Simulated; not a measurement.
# W (W (100), 5 layers): how the settings move a single-point run

Aim: see which settings change the result for W (W (100), 5 layers), by how much, and at what cost.

Computed with an electronic-structure code (reference: DFT, PBE, all-electron PAW with datasets made for the crystal, scalar-relativistic, unless a step's input says otherwise).

## 1. The system as given

Symmetry: P4/mmm, No. 123, tetragonal system. Conventional cell: a = 3.183 Å, b = 3.183 Å, c = 22.367 Å, α = 90.00°, β = 90.00°, γ = 90.00°. Around W (site symmetry 4mm) lie 9 W at 2.66 to 3.18 Å. W (site symmetry 4mm) is surrounded by 8 W at 2.66 to 2.77 Å. W (site symmetry 4/mmm) is surrounded by 14 W at 2.77 to 3.18 Å.

Structure file:

```cif
data_structure
_symmetry_space_group_name_H-M 'P 1'
_symmetry_Int_Tables_number 1
_cell_length_a 3.1834
_cell_length_b 3.1834
_cell_length_c 22.3668
_cell_angle_alpha 90.000
_cell_angle_beta 90.000
_cell_angle_gamma 90.000
_cell_volume 226.67
loop_
_atom_site_label
_atom_site_type_symbol
_atom_site_fract_x
_atom_site_fract_y
_atom_site_fract_z
_atom_site_occupancy
W1 W 0.00000 0.00000 0.36407 1
W2 W 0.50000 0.50000 0.42774 1
W3 W 0.00000 0.00000 0.50000 1
W4 W 0.50000 0.50000 0.57226 1
W5 W 0.00000 0.00000 0.63593 1
```

## 2. Baseline

File input.yaml:

```yaml
crystal:
  lattice:
    - [3.1834185691, 0.0, 0.0]
    - [0.0, 3.1834185691, 0.0]
    - [0.0, 0.0, 22.3668]
  atoms:
    - { symbol: W, position: [0.0, 0.0, 0.3640672097] }
    - { symbol: W, position: [0.5, 0.5, 0.4277443434] }
    - { symbol: W, position: [0.0, 0.0, 0.4999999976] }
    - { symbol: W, position: [0.5, 0.5, 0.5722556575] }
    - { symbol: W, position: [0.0, 0.0, 0.6359327919] }
kpoints:
  mp_grid: { grid: [11, 11, 1] }
scf:
  occupations: { method: fermi_dirac, width: 0.08 }
hamiltonian:
  xc: pbe
  pseudopotentials: { kind: all_electron, datasets: crystal }
output:
  forces: true
  stress: true
  eigenvalues: true
efield:
  axis: 3
  amplitude: 0
  dipole_correction: true
```

On the command line:

```bash
$ dft run input.yaml --threads 2 --pin off --max-ram 4096MiB --backend cpu --events-out ev --progress --plain --runs-dir out
```

From the output:

```text
[...]
Basis set: ecut = 320 eV, 2989 PW (Γ), exchange–correlation on 40×40×270 points (8 copies of the dense FFT grid, shifted against one another)
[...]
k-points: 21 of 121
[...]
SCF iter   1: F=—  HF=-2196010.971627 eV  |F-HF|=—  |Δ(HF+E_count)|=         —  Δρ=6.77e-2  dr2=2.87e1  ethr=9.14e-2  p=0.000 e·Å  D=1.11e-12 V/Å  ΔV_dip=-0.00 eV  dr2_dipole=1.77e-10  V_vac-E_F(+/−)=5.59/5.59 eV  ⟨swp⟩=2.1  Hψ=3869  notcnv=0
[...]
preconditioner: auto → LDOS  [metal: Δε(μ)=0.031 eV  Ē_g=6.712 eV  σ=0.080 eV  W_gap=0.10  n_scr=12 (ndim 8)  ℏωp=13.5 eV  f_vac=0.519  D(μ)=5.20/eV (n_scr^D=26)  β→1.0]
SCF iter   2: F=—  HF=-2196006.617218 eV  |F-HF|=—  |Δ(HF+E_count)|=    4.35e0  Δρ=3.00e-2  dr2=4.72e0  ethr=9.14e-2  p=0.000 e·Å  D=2.74e-5 V/Å  ΔV_dip=-0.00 eV  dr2_dipole=2.48e-8  V_vac-E_F(+/−)=3.43/3.43 eV  ⟨swp⟩=4.1  Hψ=1418  notcnv=0  defer=14
[...]
SCF iter  10: F=—  HF=-2196006.037515 eV  |F-HF|=—  |Δ(HF+E_count)|=   7.81e-7  Δρ=9.27e-6  dr2=9.11e-7  ethr=5.94e-9  p=0.000 e·Å  D=2.50e-8 V/Å  ΔV_dip=-0.00 eV  dr2_dipole=1.16e-10  V_vac-E_F(+/−)=4.13/4.13 eV  ⟨swp⟩=2.5  Hψ=1028  notcnv=0  defer=2
SCF iter  11: F=-2196006.037515 eV  HF=-2196006.037515 eV  |F-HF|=5.68e-8  |Δ(HF+E_count)|=   6.52e-9  Δρ=4.63e-6  dr2=9.33e-8  ethr=3.04e-9  p=0.000 e·Å  D=3.09e-7 V/Å  ΔV_dip=-0.00 eV  dr2_dipole=1.70e-11  V_vac-E_F(+/−)=4.13/4.13 eV  ⟨swp⟩=2.0  Hψ=1017  not
[...]
SCF converged after 11 iterations
Free energy (F): -2196006.037520 eV
[...]
E sigma→0 (E₀):  -2196005.974658 eV
[...]
Fermi energy:    7.583106 eV
Dipole field:    D = -0.000005 V/Å  (p = -0.000006 e·Å, saw-weighted, corrected)
[...]
  P = ⅓ Tr σ = -1.8826 GPa (-18.826 kbar)
[...]
```

It took 26 s on 2 threads of Intel Xeon 6975P-C (Granite Rapids), shared host; peak memory 1.2 GiB.

## 3. Variant: preconditioner ldos, dispersion d4

Changes to input.yaml since step 2:

```diff
@@ -15,2 +15,3 @@
   occupations: { method: fermi_dirac, width: 0.08 }
+  mixing: { preconditioner: ldos }
 hamiltonian:
@@ -18,2 +19,3 @@
   pseudopotentials: { kind: all_electron, datasets: crystal }
+  dispersion: d4
 output:
```

On the command line:

```bash
$ dft run input.yaml --threads 2 --pin off --max-ram 4096MiB --backend cpu --events-out ev --progress --plain --runs-dir out
```

Standard output:

```text
hamiltonian.pseudopotentials.datasets: crystal makes datasets for this crystal and solves the spheres of its atoms anew in each pass: cutoff 320.0 eV, the density's 1280.0 eV; for an error of 0.50 meV an atom under PBE, 2.5 meV for the cell; an energy difference from a run of another recipe may be off by several times the error for the cell, under r2SCAN by more, where some 0.1 meV an atom stays at smaller errors; W in spheres of 1.328 Å, 6 of its electrons in bands, 22 on its site; only band paths and densities of states list, in semicore columns, the levels of the semicore shells that are solved separately: 4f of W, 5s of W, 5p of W
band count auto-derived: 31 (N_el = 30.0; filled up to band 15; 20 by the electrons, moments and atoms)
Engine: dft
Pseudopotentials: kind: all_electron
Pseudopotential: W, paw, valence charge 28, recommended cutoff 320 eV (normal), Koelling and Harmon's equation, gaussian nucleus
Functional definition: PBE
  parameter kappa = 0.804
  parameter beta = 0.06672455060314922
  exchange = pbe_x(kappa = kappa, mu = beta*pi^2/3)
  correlation = pbe_c(beta = beta)
Crystal: 5 atoms, lattice volume = 226.669 Å³
Basis set: ecut = 320 eV, 2989 PW (Γ), exchange–correlation on 40×40×270 points (8 copies of the dense FFT grid, shifted against one another)
Bands: 31, of which v1, the nominal top of the filled ones, is band 15 counted from 1 (14 counted from 0)
Symmetry: 8 space group operations
k-points: 21 of 121
Non-local potential: W, projectors of the file, l = 0: 1, l = 1: 1, l = 2: 2
PAW form: soft (Blöchl's): semilocal exchange-correlation on the pseudo side does not see the compensation charge
PAW one-centre angular grid: W, 590 points (default); XC on its mesh's 1811 points in the sphere
Initial density: superposition of atomic densities (neutral atoms: chi_scale 0, normalization atom)
Initial wavefunctions: pseudopotential atomic-orbital guess
Functional: x = pbe(κ = 0.804, μ = 0.2195149727645171), c = pbe(β = 0.06672455060314922)
iter 1 solved again at ethr=9.14e-2 eV; its pass at ethr=1.00e-1 eV (dr2=2.74e1 eV) is discarded
SCF iter   1: F=—  HF=-2196013.588174 eV  |F-HF|=—  |Δ(HF+E_count)|=         —  Δρ=6.77e-2  dr2=2.87e1  ethr=9.14e-2  p=0.000 e·Å  D=1.11e-12 V/Å  ΔV_dip=-0.00 eV  dr2_dipole=1.77e-10  V_vac-E_F(+/−)=5.59/5.59 eV  ⟨swp⟩=2.1  Hψ=3869  notcnv=0
efield: sawtooth ramp at fractional position 0.9500 (placed from the atoms, in the widest stretch of the axis that holds none; the zero of the levels goes with the place), width 0.1000; the density the first Hamiltonian is built on has a dipole p = 0.000 e·Å; the dipole correction subtracts the counter field D = 1.11e-12 V/Å, which shifts the + side's vacuum level by -0.00 eV against the − side's; the planar-averaged density in the ramp window peaks in size at 3.7e-6 e/Å³
SCF iter   2: F=—  HF=-2196009.233764 eV  |F-HF|=—  |Δ(HF+E_count)|=    4.35e0  Δρ=3.00e-2  dr2=4.72e0  ethr=9.14e-2  p=0.000 e·Å  D=2.74e-5 V/Å  ΔV_dip=-0.00 eV  dr2_dipole=2.48e-8  V_vac-E_F(+/−)=3.43/3.43 eV  ⟨swp⟩=4.1  Hψ=1418  notcnv=0  defer=14
SCF iter   3: F=—  HF=-2196008.786347 eV  |F-HF|=—  |Δ(HF+E_count)|=   4.47e-1  Δρ=1.19e-2  dr2=4.93e-1  ethr=1.57e-2  p=0.000 e·Å  D=5.15e-5 V/Å  ΔV_dip=-0.00 eV  dr2_dipole=5.09e-9  V_vac-E_F(+/−)=4.24/4.24 eV  ⟨swp⟩=4.2  Hψ=1480  notcnv=0  defer=9
iter 4 solved again at ethr=1.18e-4 eV; its pass at ethr=1.64e-3 eV (dr2=3.55e-2 eV) is discarded
SCF iter   4: F=—  HF=-2196008.650625 eV  |F-HF|=—  |Δ(HF+E_count)|=   1.36e-1  Δρ=3.22e-3  dr2=3.58e-2  ethr=1.18e-4  p=0.000 e·Å  D=3.84e-5 V/Å  ΔV_dip=-0.00 eV  dr2_dipole=4.75e-9  V_vac-E_F(+/−)=4.15/4.15 eV  ⟨swp⟩=3.2  Hψ=2875  notcnv=0  defer=12
SCF iter   5: F=—  HF=-2196008.652803 eV  |F-HF|=—  |Δ(HF+E_count)|=   2.18e-3  Δρ=1.26e-3  dr2=5.12e-3  ethr=1.18e-4  p=0.000 e·Å  D=2.28e-5 V/Å  ΔV_dip=-0.00 eV  dr2_dipole=7.58e-9  V_vac-E_F(+/−)=4.14/4.14 eV  ⟨swp⟩=2.9  Hψ=1096  notcnv=0  defer=12
SCF iter   6: F=—  HF=-2196008.653929 eV  |F-HF|=—  |Δ(HF+E_count)|=   1.13e-3  Δρ=4.84e-4  dr2=5.31e-4  ethr=1.71e-5  p=0.000 e·Å  D=1.10e-5 V/Å  ΔV_dip=-0.00 eV  dr2_dipole=1.22e-9  V_vac-E_F(+/−)=4.14/4.14 eV  ⟨swp⟩=3.1  Hψ=1484  notcnv=0  defer=13
SCF iter   7: F=—  HF=-2196008.654008 eV  |F-HF|=—  |Δ(HF+E_count)|=   7.85e-5  Δρ=1.44e-4  dr2=1.18e-4  ethr=1.77e-6  p=0.000 e·Å  D=5.16e-6 V/Å  ΔV_dip=-0.00 eV  dr2_dipole=1.72e-9  V_vac-E_F(+/−)=4.14/4.14 eV  ⟨swp⟩=3.5  Hψ=1163  notcnv=0  defer=7
SCF iter   8: F=—  HF=-2196008.654048 eV  |F-HF|=—  |Δ(HF+E_count)|=   4.05e-5  Δρ=5.30e-5  dr2=9.98e-6  ethr=3.93e-7  p=0.000 e·Å  D=1.81e-6 V/Å  ΔV_dip=-0.00 eV  dr2_dipole=4.64e-12  V_vac-E_F(+/−)=4.13/4.13 eV  ⟨swp⟩=2.4  Hψ=1038  notcnv=0  defer=5
SCF iter   9: F=—  HF=-2196008.654060 eV  |F-HF|=—  |Δ(HF+E_count)|=   1.18e-5  Δρ=2.07e-5  dr2=1.78e-6  ethr=3.33e-8  p=0.000 e·Å  D=1.04e-6 V/Å  ΔV_dip=-0.00 eV  dr2_dipole=5.09e-11  V_vac-E_F(+/−)=4.13/4.13 eV  ⟨swp⟩=2.9  Hψ=1050  notcnv=0  defer=5
SCF iter  10: F=—  HF=-2196008.654061 eV  |F-HF|=—  |Δ(HF+E_count)|=   7.80e-7  Δρ=9.27e-6  dr2=9.11e-7  ethr=5.94e-9  p=0.000 e·Å  D=2.50e-8 V/Å  ΔV_dip=-0.00 eV  dr2_dipole=1.16e-10  V_vac-E_F(+/−)=4.13/4.13 eV  ⟨swp⟩=2.5  Hψ=1028  notcnv=0  defer=2
SCF iter  11: F=-2196008.654061 eV  HF=-2196008.654061 eV  |F-HF|=5.68e-8  |Δ(HF+E_count)|=   6.52e-9  Δρ=4.63e-6  dr2=9.33e-8  ethr=3.04e-9  p=0.000 e·Å  D=3.09e-7 V/Å  ΔV_dip=-0.00 eV  dr2_dipole=1.70e-11  V_vac-E_F(+/−)=4.13/4.13 eV  ⟨swp⟩=2.0  Hψ=1017  notcnv=0  defer=1
SCF 1 converged in 11 iterations: F = -2196008.654066 eV  dr2 = 9.33e-8
  Residual-converged pass: ⟨swp⟩=4.2  Hψ=1430  notcnv=0  max |occ|·‖R‖ = 6.7e-6 eV (tolerance 6.7e-6 eV)  dr2=9.27e-8  dr2_onsite=2.66e-8  max |Δocc| = 3.9e-9
SCF converged after 11 iterations
Free energy (F): -2196008.654066 eV
Harris-Foulkes:  -2196008.654066 eV  (|F-HF|=5.68e-8)
Internal energy: -2196008.528342 eV  (E = F + TS)
E sigma→0 (E₀):  -2196008.591204 eV
Entropy (-TS):   -0.125724 eV (-25.145 meV/atom)
Past the cutoff: the bands carry plane waves up to 1.75 times it, of which those up to 1.5 times it add -0.000182 eV an atom, each by itself; the spheres take 0.000141 eV an atom off the energy for waves past 1.75 times it
By the cutoff:   a pressure is off by up to 0.005 GPa (1.2 times the spheres' own share and the shells' term, over an atom's volume, and 0.004 GPa: a bound that held against runs at twice the plane waves)
Past the cutoffs: a stress includes 0.0028 GPa for waves and charges beyond them, in addition to the slope of what the spheres take
In the spheres:  the bands' charges fall short by 3.2e-6 e at most (sound up to 1e-3), those of shells solved beside the bands by 4.4e-7 e (sound up to 5e-4)
Fermi energy:    7.583106 eV
Dipole field:    D = -0.000005 V/Å  (p = -0.000006 e·Å, saw-weighted, corrected)
Work function:   Φ+ = 4.1305 eV   Φ− = 4.1304 eV
Levels:          The Fermi level and band energies are counted from a zero that moves with the ramp; work functions are not
--- Per-component energies (eV) ---
  The terms above E_closure are by the made datasets' own strengths, without shells solved beside the bands.
--- Forces (eV/Å), atoms counted from 1 ---
  atom   1  W      0.00000000     0.00000000     0.18632876
  atom   2  W     -0.00000000     0.00000000     0.14251201
  atom   3  W     -0.00000000     0.00000000    -0.00000714
  atom   4  W      0.00000000     0.00000000    -0.14251320
  atom   5  W     -0.00000000     0.00000000    -0.18630080
  max |Σ_I F_I| component: 1.96e-5 eV/Å
--- Stress (GPa, compression-positive) ---
       -4.683208       0.000000       0.000000
        0.000000      -4.683208       0.000000
        0.000000       0.000000      -1.132679
  P = ⅓ Tr σ = -3.4997 GPa (-34.997 kbar)
  It holds what live shells' own plane waves past their cutoff add
--- Band table (eV; the first three rows and the last of 21) ---
  k-point 0: bands = ["-1.2437", "0.5745", "2.1533", "2.3665", "2.9206", "3.1093", "3.6117", "5.1747", "6.4604", "6.4604", "6.5602", "6.9337", "6.9337", "7.2349", "7.3254", "7.3699", "7.5779", "7.5779", "7.8008", "9.1192", "9.1192", "9.1945", "9.4114", "10.1512", "11.1875", "11.3230", "11.3920", "11.3920"]
  k-point 1: bands = ["-1.0600", "0.7107", "2.2787", "2.4784", "2.9673", "3.1734", "3.7105", "5.1386", "6.1091", "6.2580", "6.2629", "6.8978", "6.9891", "7.0521", "7.1382", "7.4110", "7.7795", "8.0244", "8.2938", "8.5222", "8.8863", "9.6271", "10.0770", "10.0940", "10.5911", "10.7848", "11.3393", "11.4325"]
  k-point 2: bands = ["-0.5355", "1.0623", "2.5290", "2.7720", "3.0893", "3.1612", "4.1897", "5.3561", "5.4974", "5.7722", "5.9546", "6.4797", "6.7630", "6.9170", "6.9446", "7.9223", "8.2120", "8.3479", "8.4305", "8.7600", "8.8140", "9.5769", "9.9281", "10.0946", "10.6327", "10.8030", "11.2086", "11.7551"]
  k-point 20: bands = ["2.0400", "2.3376", "3.6061", "4.0244", "4.1850", "4.5076", "4.5823", "4.7356", "5.2610", "5.3207", "5.3339", "6.2897", "6.3917", "8.9155", "8.9974", "9.0938", "9.2928", "9.4710", "9.6115", "9.9774", "10.3365", "10.5326", "10.6757", "10.8397", "10.9240", "11.1828", "11.4858", "13.7271"]
```

It took 27 s on 2 threads of Intel Xeon 6975P-C (Granite Rapids), shared host; peak memory 1.2 GiB.

The energy moves by -523.3 meV/atom, nearly all of it the dispersion term itself (-523.3 meV/atom); that offset belongs to the model and is no gain or loss of stability; the largest force goes from 0.01 to 0.19 eV/Å.

## 4. Comparison

| run | ending | energy change | gap (eV) | force (eV/Å) | cycles | time |
| --- | --- | --- | --- | --- | --- | --- |
| reference | converged | 0 | 0.00 | 0.01 | 11 | 26 s |
| 1: preconditioner ldos, dispersion d4 | converged | -523.3 meV/atom (offset of the dispersion model) | 0.00 | 0.19 | 11 | 27 s |

Residual by cycle in the longest SCF loop of each run; runs are numbered as in the table. The quantity is the density residual dr2, in eV.

```csv
cycle,reference,run 1
1,28.7,28.7
2,4.72,4.72
3,0.493,0.493
4,0.0358,0.0358
5,0.00512,0.00512
6,5.3e-4,5.3e-4
7,1.2e-4,1.2e-4
8,1.0e-5,1.0e-5
9,1.8e-6,1.8e-6
10,9.1e-7,9.1e-7
11,9.3e-8,9.3e-8
```

**Reading.** The energy moves by -523.3 meV/atom, nearly all of it the dispersion term itself (-523.3 meV/atom); that offset belongs to the model and is no gain or loss of stability; the largest force goes from 0.01 to 0.19 eV/Å.
